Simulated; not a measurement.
**TaBr2: from a guess to a relaxed structure**

The task: take a trial cell of TaBr2 to zero force and stress.

Program: an electronic-structure code. Level of theory: DFT PBE, scalar-relativistic, plane waves, PAW. These are calculated values, not measurements.

**1. The starting structure**

It takes space group P6/mmm (No. 191, hexagonal). Conventional cell: a = 5.230 Å, b = 5.230 Å, c = 3.486 Å, α = 90.00°, β = 90.00°, γ = 120.00°. Ta (site symmetry 6/mmm) has 6 Br at 3.02 Å as nearest neighbours. Around Br (site symmetry -6m2) lie 3 Br at 3.02 Å and 3 Ta at 3.02 Å.

As a file:

```xyz
3
Lattice="5.2304 0.0000 0.0000 -2.6152 4.5297 0.0000 0.0000 0.0000 3.4859" Properties=species:S:1:pos:R:3 pbc="T T T"
Ta    0.0000    0.0000    1.7430
Br    2.6152    1.5099    1.7430
Br    0.0000    3.0198    1.7430
```

Recipe of the guess: random cell by space group and Wyckoff sites (P6/mmm, No. 191). The dimensions are guesses.

**2. The guess as it stands, on a coarse mesh**

input.yaml

```yaml
crystal:
  lattice:
    - [5.2303988, 0.0, 0.0]
    - [-2.6151994, 4.52965823, 0.0]
    - [0.0, 0.0, 3.48593072]
  atoms:
    - { symbol: Ta, position: [0.0, 0.0, 0.5] }
    - { symbol: Br, position: [0.66666667, 0.33333333, 0.5] }
    - { symbol: Br, position: [0.33333333, 0.66666667, 0.5] }
basis:
  ecutwfc: 420
kpoints:
  mp_grid: { grid: [6, 6, 6] }
hamiltonian:
  xc: pbe
scf:
  occupations: { method: gaussian, width: 0.1 }
  lower_state_search: "off"
output:
  forces: true
  stress: true
  eigenvalues: true
```

Launch:

```
$ dft run input.yaml --threads 1 --pin off --max-ram 2560MiB --backend cpu --events-out ev --progress --plain --runs-dir out
```

Standard output, cut to the lines that bear on the results:

```text
[...]
SCF converged after 7 iterations
Free energy (F): -15496.693667 eV
[...]
E sigma→0 (E₀):  -15496.683872 eV
Entropy (-TS):   -0.019590 eV (-6.530 meV/atom)
Fermi energy:    7.847135 eV
[...]
--- Forces (eV/Å), atoms counted from 1 ---
  atom   1  Ta    -0.00000000    -0.00000000     0.00000000
  atom   2  Br     0.00000000     0.00000000     0.00000000
  atom   3  Br     0.00000000    -0.00000000     0.00000000
[...]
--- Stress (GPa, compression-positive) ---
      -10.231263      -0.000000       0.000000
       -0.000000     -10.231263       0.000000
        0.000000       0.000000      -8.327403
  P = ⅓ Tr σ = -9.5966 GPa (-95.966 kbar)
--- Band table (eV; the first three rows and the last of 28) ---
  k-point 0: bands = ["-61.7900", "-28.3342", "-28.3342", "-27.7477", "-9.1429", "-7.3548", "1.4938", "1.4938", "4.4770", "4.4770", "5.0652", "5.3655", "6.4588", "8.1019", "8.8044", "8.8044", "9.4336", "9.4336"]
[...]
```

It took 2.1 s on 1 thread of Arm Neoverse V2, shared host; peak memory 0.33 GiB.

From the probe: pressure -9.6 GPa, largest force 0.00 eV/Å, gap on this mesh none (metal). A cheap, loose relaxation comes first.

**3. Spin check on a coarse mesh**

Changes to input.yaml since step 2:

```diff
@@ -6,3 +6,3 @@
   atoms:
-    - { symbol: Ta, position: [0.0, 0.0, 0.5] }
+    - { symbol: Ta, position: [0.0, 0.0, 0.5], spin: 1.0 }
     - { symbol: Br, position: [0.66666667, 0.33333333, 0.5] }
@@ -22 +22,4 @@
   eigenvalues: true
+  populations: true
+magnetization:
+  spin_polarized: true
```

Launch:

```
$ dft run input.yaml --threads 1 --pin off --max-ram 2560MiB --backend cpu --events-out ev --progress --plain --runs-dir out
```

Standard output, cut to the lines that bear on the results:

```text
[...]
SCF converged after 19 iterations
Magnetization: 0.3442 μB (13.6721 up, 13.3279 down)
Absolute magnetization: 0.3809 μB (∫|ρ↑−ρ↓|, with the PAW one-centre terms)
Spin contamination: 0.0012 ħ² per cell (⟨S²⟩ above its minimum at these occupations)
Per-site moments (μB) at R_I (Å): [(0.24289836460029898, 1.2456560136245007), (-0.00614897063303395, 1.2456560136245007), (-0.006148970633033853, 1.2456560136245007)]
Free energy (F): -15496.694300 eV
[...]
E sigma→0 (E₀):  -15496.685852 eV
Entropy (-TS):   -0.016895 eV (-5.632 meV/atom)
Fermi energy:    7.843328 eV
[...]
--- Forces (eV/Å), atoms counted from 1 ---
  atom   1  Ta     0.00000000    -0.00000000     0.00000000
  atom   2  Br     0.00000000     0.00000000     0.00000000
  atom   3  Br     0.00000000    -0.00000000     0.00000000
[...]
--- Stress (GPa, compression-positive) ---
      -10.113924      -0.000000       0.000000
       -0.000000     -10.113924       0.000000
        0.000000       0.000000      -8.212656
  P = ⅓ Tr σ = -9.4802 GPa (-94.802 kbar)
--- Band table (eV; the first three rows and the last of 56) ---
  k-point 0 ↑: bands = ["-61.8380", "-28.4058", "-28.4058", "-27.8163", "-9.1341", "-7.3428", "1.4880", "1.4880", "4.4758", "4.4758", "5.0683", "5.2638", "6.4635", "8.0070", "8.7037", "8.7037", "9.3431", "9.3431"]
[...]
--- Löwdin populations: 3 sites ---
  site symbol       q [e]    m [muB]
     0     Ta     12.5261     0.3437
     1     Br      7.1449    -0.0086
     2     Br      7.1449    -0.0086
  spilling = 0.006815 (of n_electrons = 27.000000)
```

It took 11 s on 1 thread of Arm Neoverse V2, shared host; peak memory 0.36 GiB.

Site by site:

```tsv
atom	moment in the atom's sphere (μB)	Löwdin electrons
Ta1	0.24	12.53
Br2	-0.01	7.14
Br3	-0.01	7.14
```

The Löwdin counts miss 0.18 of the 27 electrons, which the atomic orbitals do not span, so they are no charges.

The same cell is solved with trial moments on Ta. The largest site moment that stays is 0.24 μB and the cell's total 0.34 μB. The workflow keeps spin only above 0.25 μB on a site, so the next run goes without spin, although a moment survived, so a magnetic state may lie a little lower.

**4. Coarse relaxation**

Changes to input.yaml since step 3:

```diff
@@ -6,3 +6,3 @@
   atoms:
-    - { symbol: Ta, position: [0.0, 0.0, 0.5], spin: 1.0 }
+    - { symbol: Ta, position: [0.0, 0.0, 0.5] }
     - { symbol: Br, position: [0.66666667, 0.33333333, 0.5] }
@@ -22,4 +22,6 @@
   eigenvalues: true
-  populations: true
-magnetization:
-  spin_polarized: true
+relax:
+  adjacent_minimum: "off"
+  f_tol: 0.04
+  max_steps: 70
+  cell: { stress_tol: 0.4 }
```

Launch:

```
$ dft run input.yaml --threads 1 --pin off --max-ram 2560MiB --backend cpu --events-out ev --progress --plain --runs-dir out
```

Standard output:

```text
Warning: RAYON_NUM_THREADS=1 ignored (pool sized by the plan → 1); use --threads N
Engine: dft, aarch64-unknown-linux-gnu
Pseudopotentials: kind: paw
Pseudopotential: Ta, paw, valence charge 13, recommended cutoff 420 eV (normal), Ta.paw
Pseudopotential: Br, paw, valence charge 7, recommended cutoff 420 eV (normal), Br.paw
Functional definition: PBE
  parameter kappa = 0.804
  parameter beta = 0.06672455060314922
  exchange = pbe_x(kappa = kappa, mu = beta*pi^2/3)
  correlation = pbe_c(beta = beta)
Crystal: 3 atoms, lattice volume = 82.588 Å³
Basis set: ecut = 420 eV, 1613 PW (Γ), exchange–correlation on 72×72×48 points (8 copies of the dense FFT grid, shifted against one another)
Bands: 18, of which v1, the nominal top of the filled ones, is band 14 counted from 1 (13 counted from 0)
Symmetry: 24 space group operations
Space group: P6/mmm (ITA 191), of the structure as read, at distance tolerance 4.4e-5 Å
k-points: 28 of 216
Non-local potential: Ta, projectors of the file, l = 0: 3, l = 1: 2, l = 2: 2, l = 3: 1
Non-local potential: Br, projectors of the file, l = 0: 2, l = 1: 2, l = 2: 2
PAW form: soft (Blöchl's): semilocal exchange-correlation on the pseudo side does not see the compensation charge
PAW one-centre angular grid: Ta, 590 points (default); XC on 64 Gauss nodes
PAW one-centre angular grid: Br, 110 points (default); XC on 64 Gauss nodes
Initial density: superposition of atomic densities (neutral atoms: chi_scale 0, normalization atom), corrected by the library's trained network
Initial wavefunctions: pseudopotential atomic-orbital guess
Functional: x = pbe(κ = 0.804, μ = 0.2195149727645171), c = pbe(β = 0.06672455060314922)
SCF iter   1: F=—  HF=-15496.696270 eV  |F-HF|=—  |Δ(HF+E_count)|=         —  Δρ=6.86e-3  dr2=2.34e-2  ethr=1.77e-3  ⟨swp⟩=5.8  Hψ=2646  notcnv=0
preconditioner: auto → none  [metal: Δε(μ)=0.038 eV  Ē_g=7.233 eV  σ=0.100 eV  W_gap=0.21  n_scr=8 (ndim 8)  ℏωp=17.8 eV  f_vac=0.000  D(μ)=3.65/eV (n_scr^D=32)  sad-step TF]
SCF iter   2: F=—  HF=-15496.694969 eV  |F-HF|=—  |Δ(HF+E_count)|=   1.30e-3  Δρ=3.95e-3  dr2=1.15e-2  ethr=8.69e-5  ⟨swp⟩=1.2  Hψ=734  notcnv=0  defer=1
SCF iter   3: F=—  HF=-15496.693961 eV  |F-HF|=—  |Δ(HF+E_count)|=   1.01e-3  Δρ=9.65e-4  dr2=1.28e-3  ethr=4.27e-5  ⟨swp⟩=2.0  Hψ=606  notcnv=0  defer=1
SCF iter   4: F=—  HF=-15496.693702 eV  |F-HF|=—  |Δ(HF+E_count)|=   2.59e-4  Δρ=4.70e-4  dr2=2.03e-4  ethr=4.72e-6  ⟨swp⟩=2.1  Hψ=688  notcnv=0  defer=1
SCF iter   5: F=—  HF=-15496.693675 eV  |F-HF|=—  |Δ(HF+E_count)|=   2.73e-5  Δρ=1.54e-4  dr2=2.14e-5  ethr=7.51e-7  ⟨swp⟩=1.4  Hψ=538  notcnv=0  defer=1
SCF iter   6: F=—  HF=-15496.693667 eV  |F-HF|=—  |Δ(HF+E_count)|=   7.93e-6  Δρ=2.18e-5  dr2=3.60e-7  ethr=7.92e-8  ⟨swp⟩=1.9  Hψ=613  notcnv=0  defer=1
SCF iter   7: F=-15496.693667 eV  HF=-15496.693667 eV  |F-HF|=1.29e-9  |Δ(HF+E_count)|=   6.03e-8  Δρ=1.94e-6  dr2=1.88e-9  ethr=3.70e-10  ⟨swp⟩=7.0  Hψ=2486  notcnv=0
SCF 1 converged in 7 iterations: F = -15496.693667 eV  dr2 = 1.88e-9
relax step   1: F+E_penalty+E_count = -15496.69366710 eV  Δ(F+E_penalty+E_count) = +0.000e0 eV  max|allowed force component| = 2.961e-16 eV/Å  Δτ_max = 0.0000 Å  P = -9.597 GPa  Ω = 82.588 Å³  (7 SCF iters, dr2 threshold 1.00e-7 eV, accepted)
Crystal: 3 atoms, lattice volume = 71.791 Å³
Basis set: ecut = 420 eV, 1433 PW (Γ), exchange–correlation on 72×72×48 points (8 copies of the dense FFT grid, shifted against one another)
Initial density: handed on by an earlier stage of this run
Initial wavefunctions: those handed on with the density
iter 1 solved again at ethr=1.76e-3 eV; its pass at ethr=3.10e-3 eV (dr2=4.76e-1 eV) is discarded
SCF iter   1: F=—  HF=-15497.310637 eV  |F-HF|=—  |Δ(HF+E_count)|=         —  Δρ=1.37e-2  dr2=4.75e-1  ethr=1.76e-3  ⟨swp⟩=1.1  Hψ=3025  notcnv=0
preconditioner: auto → none  [metal: Δε(μ)=0.054 eV  Ē_g=7.783 eV  σ=0.100 eV  W_gap=0.29  n_scr=8 (ndim 8)  ℏωp=19.1 eV  f_vac=0.000  D(μ)=1.70/eV (n_scr^D=8)]
SCF iter   2: F=—  HF=-15497.223531 eV  |F-HF|=—  |Δ(HF+E_count)|=   8.71e-2  Δρ=6.43e-3  dr2=9.97e-2  ethr=1.76e-3  ⟨swp⟩=1.5  Hψ=576  notcnv=0
SCF iter   3: F=—  HF=-15497.200591 eV  |F-HF|=—  |Δ(HF+E_count)|=   2.29e-2  Δρ=1.11e-3  dr2=1.76e-3  ethr=3.69e-4  ⟨swp⟩=1.9  Hψ=807  notcnv=0  defer=6
SCF iter   4: F=—  HF=-15497.200324 eV  |F-HF|=—  |Δ(HF+E_count)|=   2.67e-4  Δρ=4.55e-4  dr2=1.18e-4  ethr=6.53e-6  ⟨swp⟩=2.1  Hψ=698  notcnv=0  defer=6
SCF iter   5: F=—  HF=-15497.200327 eV  |F-HF|=—  |Δ(HF+E_count)|=   2.59e-6  Δρ=6.59e-5  dr2=3.12e-6  ethr=4.37e-7  ⟨swp⟩=2.6  Hψ=812  notcnv=0  defer=6
SCF iter   6: F=-15497.200327 eV  HF=-15497.200327 eV  |F-HF|=1.15e-9  |Δ(HF+E_count)|=   2.15e-7  Δρ=1.09e-5  dr2=4.55e-8  ethr=1.11e-9  ⟨swp⟩=8.4  Hψ=2696  notcnv=0
SCF 2 converged in 6 iterations: F = -15497.200327 eV  dr2 = 4.55e-8
relax step   2: F+E_penalty+E_count = -15497.20032699 eV  Δ(F+E_penalty+E_count) = -5.067e-1 eV  max|allowed force component| = 5.921e-16 eV/Å  Δτ_max = 0.0000 Å  P = -4.565 GPa  Ω = 71.791 Å³  energy of the carried Pulay correction = +1.262e-3 eV  (6 SCF iters, dr2 threshold 3.00e-7 eV, accepted)
Crystal: 3 atoms, lattice volume = 65.734 Å³
Basis set: ecut = 420 eV, 1301 PW (Γ), exchange–correlation on 72×72×48 points (8 copies of the dense FFT grid, shifted against one another)
iter 1 solved again at ethr=5.33e-4 eV; its pass at ethr=3.10e-3 eV (dr2=1.44e-1 eV) is discarded
SCF iter   1: F=—  HF=-15497.336243 eV  |F-HF|=—  |Δ(HF+E_count)|=         —  Δρ=7.93e-3  dr2=1.45e-1  ethr=5.33e-4  ⟨swp⟩=1.1  Hψ=2997  notcnv=0
preconditioner: auto → none  [metal: Δε(μ)=0.048 eV  Ē_g=8.313 eV  σ=0.100 eV  W_gap=0.27  n_scr=8 (ndim 8)  ℏωp=20.0 eV  f_vac=0.000  D(μ)=1.40/eV (n_scr^D=6)]
SCF iter   2: F=—  HF=-15497.306505 eV  |F-HF|=—  |Δ(HF+E_count)|=   2.97e-2  Δρ=3.56e-3  dr2=2.83e-2  ethr=5.33e-4  ⟨swp⟩=1.5  Hψ=540  notcnv=0
SCF iter   3: F=—  HF=-15497.299455 eV  |F-HF|=—  |Δ(HF+E_count)|=   7.05e-3  Δρ=4.73e-4  dr2=1.88e-4  ethr=1.05e-4  ⟨swp⟩=1.1  Hψ=730  notcnv=0
SCF iter   4: F=—  HF=-15497.299451 eV  |F-HF|=—  |Δ(HF+E_count)|=   4.41e-6  Δρ=1.40e-4  dr2=7.88e-6  ethr=6.95e-7  ⟨swp⟩=2.8  Hψ=977  notcnv=0
SCF iter   5: F=—  HF=-15497.299454 eV  |F-HF|=—  |Δ(HF+E_count)|=   3.56e-6  Δρ=2.32e-5  dr2=3.06e-7  ethr=2.92e-8  ⟨swp⟩=2.8  Hψ=853  notcnv=0
SCF iter   6: F=-15497.299454 eV  HF=-15497.299454 eV  |F-HF|=2.89e-9  |Δ(HF+E_count)|=   9.03e-8  Δρ=3.71e-6  dr2=3.93e-9  ethr=1.11e-9  ⟨swp⟩=7.2  Hψ=2274  notcnv=0
SCF 3 converged in 6 iterations: F = -15497.299454 eV  dr2 = 3.93e-9
relax step   3: F+E_penalty+E_count = -15497.29945400 eV  Δ(F+E_penalty+E_count) = -9.913e-2 eV  max|allowed force component| = 2.467e-16 eV/Å  Δτ_max = 0.0000 Å  P = +0.483 GPa  Ω = 65.734 Å³  energy of the carried Pulay correction = +2.038e-3 eV  (6 SCF iters, dr2 threshold 3.00e-7 eV, accepted)
Crystal: 3 atoms, lattice volume = 66.282 Å³
iter 1 solved again at ethr=4.67e-6 eV; its pass at ethr=3.10e-3 eV (dr2=1.26e-3 eV) is discarded
SCF iter   1: F=—  HF=-15497.300451 eV  |F-HF|=—  |Δ(HF+E_count)|=         —  Δρ=7.78e-4  dr2=1.34e-3  ethr=4.67e-6  ⟨swp⟩=2.0  Hψ=2833  notcnv=0
preconditioner: auto → none  [metal: Δε(μ)=0.031 eV  Ē_g=8.466 eV  σ=0.100 eV  W_gap=0.17  n_scr=8 (ndim 8)  ℏωp=19.9 eV  f_vac=0.000  D(μ)=2.06/eV (n_scr^D=8)]
SCF iter   2: F=—  HF=-15497.300165 eV  |F-HF|=—  |Δ(HF+E_count)|=   2.86e-4  Δρ=3.40e-4  dr2=2.49e-4  ethr=4.67e-6  ⟨swp⟩=1.9  Hψ=542  notcnv=0
SCF iter   3: F=—  HF=-15497.300093 eV  |F-HF|=—  |Δ(HF+E_count)|=   7.16e-5  Δρ=6.49e-5  dr2=5.73e-6  ethr=9.22e-7  ⟨swp⟩=2.0  Hψ=631  notcnv=0
iter 4 did not close the SCF: its close was put off for the readings that it lacked (scf_convergence_deferred on its scf_iter line)
SCF iter   4: F=-15497.300091 eV  HF=-15497.300091 eV  |F-HF|=3.78e-8  |Δ(HF+E_count)|=   1.98e-6  Δρ=2.08e-5  dr2=1.87e-7  ethr=2.12e-8  ⟨swp⟩=2.1  Hψ=790  notcnv=0
iter 5 did not close the SCF: its close was put off for the readings that it lacked (scf_convergence_deferred on its scf_iter line)
SCF iter   5: F=-15497.300092 eV  HF=-15497.300092 eV  |F-HF|=4.25e-9  |Δ(HF+E_count)|=   9.76e-8  Δρ=2.35e-6  dr2=6.14e-9  ethr=6.91e-10  ⟨swp⟩=2.5  Hψ=832  notcnv=0
SCF iter   6: F=-15497.300092 eV  HF=-15497.300092 eV  |F-HF|=1.82e-11  |Δ(HF+E_count)|=  8.00e-10  Δρ=3.02e-7  dr2=2.95e-11  ethr=2.27e-11  ⟨swp⟩=1.9  Hψ=1442  notcnv=0
SCF 4 converged in 6 iterations: F = -15497.300092 eV  dr2 = 2.95e-11
relax step   4: F+E_penalty+E_count = -15497.30009152 eV  Δ(F+E_penalty+E_count) = -6.375e-4 eV  max|allowed force component| = 2.961e-16 eV/Å  Δτ_max = 0.0000 Å  P = -0.096 GPa  Ω = 66.282 Å³  energy of the carried Pulay correction = +1.965e-3 eV  (6 SCF iters, dr2 threshold 3.00e-7 eV, accepted)
Initial wavefunctions: pseudopotential atomic-orbital guess (no wavefunctions were taken with the density)
iter 1 solved again at ethr=2.12e-8 eV; its pass at ethr=3.10e-3 eV (dr2=5.72e-6 eV) is discarded
SCF iter   1: F=—  HF=-15497.298600 eV  |F-HF|=—  |Δ(HF+E_count)|=         —  Δρ=1.23e-4  dr2=1.21e-6  ethr=2.12e-8  ⟨swp⟩=4.4  Hψ=4619  notcnv=0
preconditioner: auto → none  [metal: Δε(μ)=0.037 eV  Ē_g=8.449 eV  σ=0.100 eV  W_gap=0.20  n_scr=8 (ndim 8)  ℏωp=19.9 eV  f_vac=0.000  D(μ)=2.00/eV (n_scr^D=8)]
SCF iter   2: F=—  HF=-15497.298593 eV  |F-HF|=—  |Δ(HF+E_count)|=   6.57e-6  Δρ=6.22e-5  dr2=2.89e-7  ethr=4.48e-9  ⟨swp⟩=2.7  Hψ=797  notcnv=0
SCF iter   3: F=—  HF=-15497.298594 eV  |F-HF|=—  |Δ(HF+E_count)|=   1.40e-6  Δρ=3.10e-6  dr2=1.95e-9  ethr=1.07e-9  ⟨swp⟩=2.0  Hψ=771  notcnv=0
iter 4 did not close the SCF: its close was put off for the readings that it lacked (scf_convergence_deferred on its scf_iter line)
SCF iter   4: F=-15497.298594 eV  HF=-15497.298594 eV  |F-HF|=8.00e-11  |Δ(HF+E_count)|=   4.06e-9  Δρ=7.42e-7  dr2=1.41e-10  ethr=7.21e-12  ⟨swp⟩=2.0  Hψ=859  notcnv=0
iter 5 did not close the SCF: its close was put off for the readings that it lacked (scf_convergence_deferred on its scf_iter line)
SCF iter   5: F=-15497.298594 eV  HF=-15497.298594 eV  |F-HF|=5.46e-12  |Δ(HF+E_count)|=  1.15e-10  Δρ=1.25e-7  dr2=7.91e-12  ethr=1.00e-12  ⟨swp⟩=1.5  Hψ=599  notcnv=0
SCF iter   6: F=-15497.298594 eV  HF=-15497.298594 eV  |F-HF|=5.46e-12  |Δ(HF+E_count)|=  1.09e-11  Δρ=2.17e-8  dr2=1.45e-13  ethr=1.00e-12  ⟨swp⟩=2.2  Hψ=1403  notcnv=0
SCF 5 converged in 6 iterations: F = -15497.298594 eV  dr2 = 1.45e-13
relax step   5: F+E_penalty+E_count = -15497.29859438 eV  Δ(F+E_penalty+E_count) = +1.497e-3 eV  max|allowed force component| = 3.701e-16 eV/Å  Δτ_max = 0.0000 Å  P = -0.107 GPa  Ω = 66.282 Å³  stress off target by 2.13e-1 GPa  SCF on the basis re-selected at this cell (its energy is not comparable with the rows above)  (6 SCF iters)
basis re-selected at this cell: Δ(F+E_penalty+E_count) = +1.497e-3 eV, ΔP = -0.010 GPa vs the last step (what re-selecting the basis moved, of the pressure what is left beyond the Pulay correction that the steps carried, after the strain that the cell walked since its last selection, with what the two solves' SCF thresholds leave and, on support functions, any second-order correction that the steps lacked; it is no measure of the basis error at this ecutwfc). This SCF's stress stands 2.13e-1 GPa from its target on what of the cell is left free (relax.cell.stress_tol is 4.00e-1 GPa) and its largest allowed force component is 3.70e-16 eV/Å (relax.f_tol is 4.00e-2 eV/Å): within both
SCF converged after 6 iterations
Free energy (F): -15497.298594 eV
Harris-Foulkes:  -15497.298594 eV  (|F-HF|=5.46e-12)
Internal energy: -15497.288600 eV  (E = F + TS)
E sigma→0 (E₀):  -15497.293597 eV
Entropy (-TS):   -0.009994 eV (-3.331 meV/atom)
Fermi energy:    11.021997 eV
--- Per-component energies (eV) ---
  E_band       = -184.959129
  E_kinetic    = 631.122127
  E_local      = -1166.939722  (includes V_loc(G=0)·N_el)
  E_nonlocal   = 154.770325
  E_hartree    = 370.066077
  E_xc         = -745.385652
  E_vxc        = -408.834022  (∫ρ·V_xc dr)
  E_paw        = -12889.397110  (= ΣΔE_a)
  E_vpaw       = -135.210128  (= ΣTr[D̂ρ^β])
  E_aug_tail   = 0.000146  (compensation charges beyond the density's cutoff)
  E_ewald      = -1851.524791
  E_smearing   = -0.009994  (= −TS)
  E_closure    = -0.000000  (closes the sum)
  Σ components = -15497.298594   (vs F -15497.298594, Δ=0.00e0)
--- Forces (eV/Å), atoms counted from 1 ---
  atom   1  Ta     0.00000000     0.00000000     0.00000000
  atom   2  Br     0.00000000    -0.00000000     0.00000000
  atom   3  Br     0.00000000     0.00000000     0.00000000
  max |Σ_I F_I| component: 1.11e-16 eV/Å
--- Stress (GPa, compression-positive) ---
       -0.053541       0.000000       0.000000
        0.000000      -0.053541       0.000000
        0.000000       0.000000      -0.213375
  P = ⅓ Tr σ = -0.1068 GPa (-1.068 kbar)
--- Band table (eV; the first three rows and the last of 28) ---
  k-point 0: bands = ["-58.2641", "-24.8973", "-24.8973", "-24.1153", "-7.2968", "-4.6355", "3.2685", "3.2685", "7.1091", "7.1091", "8.1220", "8.2914", "10.1464", "11.7584", "12.5717", "12.5717", "13.2177", "13.2177"]
  k-point 1: bands = ["-58.2611", "-24.8908", "-24.8908", "-24.1851", "-7.1295", "-4.4849", "3.4297", "3.4297", "6.5850", "7.2671", "7.2671", "9.0488", "9.4192", "11.7444", "11.7444", "11.8960", "13.2749", "13.2749"]
  k-point 2: bands = ["-58.2551", "-24.8777", "-24.8777", "-24.3225", "-6.7595", "-4.1539", "3.7844", "3.7844", "4.6226", "7.3241", "7.6705", "7.6705", "10.4351", "10.4351", "11.9222", "12.2260", "13.3947", "13.3947"]
  k-point 27: bands = ["-58.2521", "-24.8751", "-24.8751", "-24.3896", "-5.3851", "-5.3851", "3.1934", "4.8012", "4.8012", "6.4562", "6.4562", "9.8351", "10.5202", "10.5202", "11.5184", "11.5184", "11.6907", "12.9129"]
--- Relaxed structure (4 steps of the walk, 4 accepted, 1 SCFs on fresh bases) ---
  F+E_penalty+E_count = -15497.29859438 eV   max|allowed force component| = 3.701e-16 eV/Å   (the final SCF, on the basis selected at the relaxed cell)
  cell:  # Å, volume = 66.2822 Å³
    - [4.919397292021272, 1.2336757280399017e-33, 0.0]
    - [-2.459698646010636, 4.260323026198796, 0.0]
    - [0.0, 0.0, 3.1625864187508146]
  atoms:
    - { symbol: Ta, position: [1.2259493330442814e-34, 1.142677098617344e-34, 0.49999999999999994] }
    - { symbol: Br, position: [0.6666666666666665, 0.33333333333333326, 0.49999999999999994] }
    - { symbol: Br, position: [0.33333333333333326, 0.6666666666666665, 0.49999999999999994] }
```

Wall time 12 s (1 thread of Arm Neoverse V2, shared host); peak memory 0.35 GiB.

The steps of the relaxation:

| step | E - E(step 1) (eV/cell) | largest force component (eV/Å) | pressure (GPa) | volume (Å³) |
| --- | --- | --- | --- | --- |
| 1 | 0.0000 | 0.0000 | -9.60 | 82.59 |
| 2 | -0.5067 | 0.0000 | -4.56 | 71.79 |
| 3 | -0.6058 | 0.0000 | 0.48 | 65.73 |
| 4 | -0.6064 | 0.0000 | -0.10 | 66.28 |
| 5 | -0.6049 | 0.0000 | -0.11 | 66.28 |

Step 1 is the start. Step 5 repeats the geometry before it on a plane-wave basis chosen anew for that cell, so its energy need not be comparable with the rows above.

|  | before | after | change |
| --- | --- | --- | --- |
| a (Å) | 5.230 | 4.919 | -5.9 % |
| b (Å) | 5.230 | 4.919 | -5.9 % |
| c (Å) | 3.486 | 3.163 | -9.3 % |
| volume (Å³/atom) | 27.53 | 22.09 | -19.7 % |
| shortest distance (Å) | 3.020 | 2.840 | -5.9 % |
| space group (0.01 Å) | P6/mmm | P6/mmm | same |

The run keeps the 24 symmetry operations of the start, so it could not have lowered the symmetry.

(Part 1 of 2 ends here.)
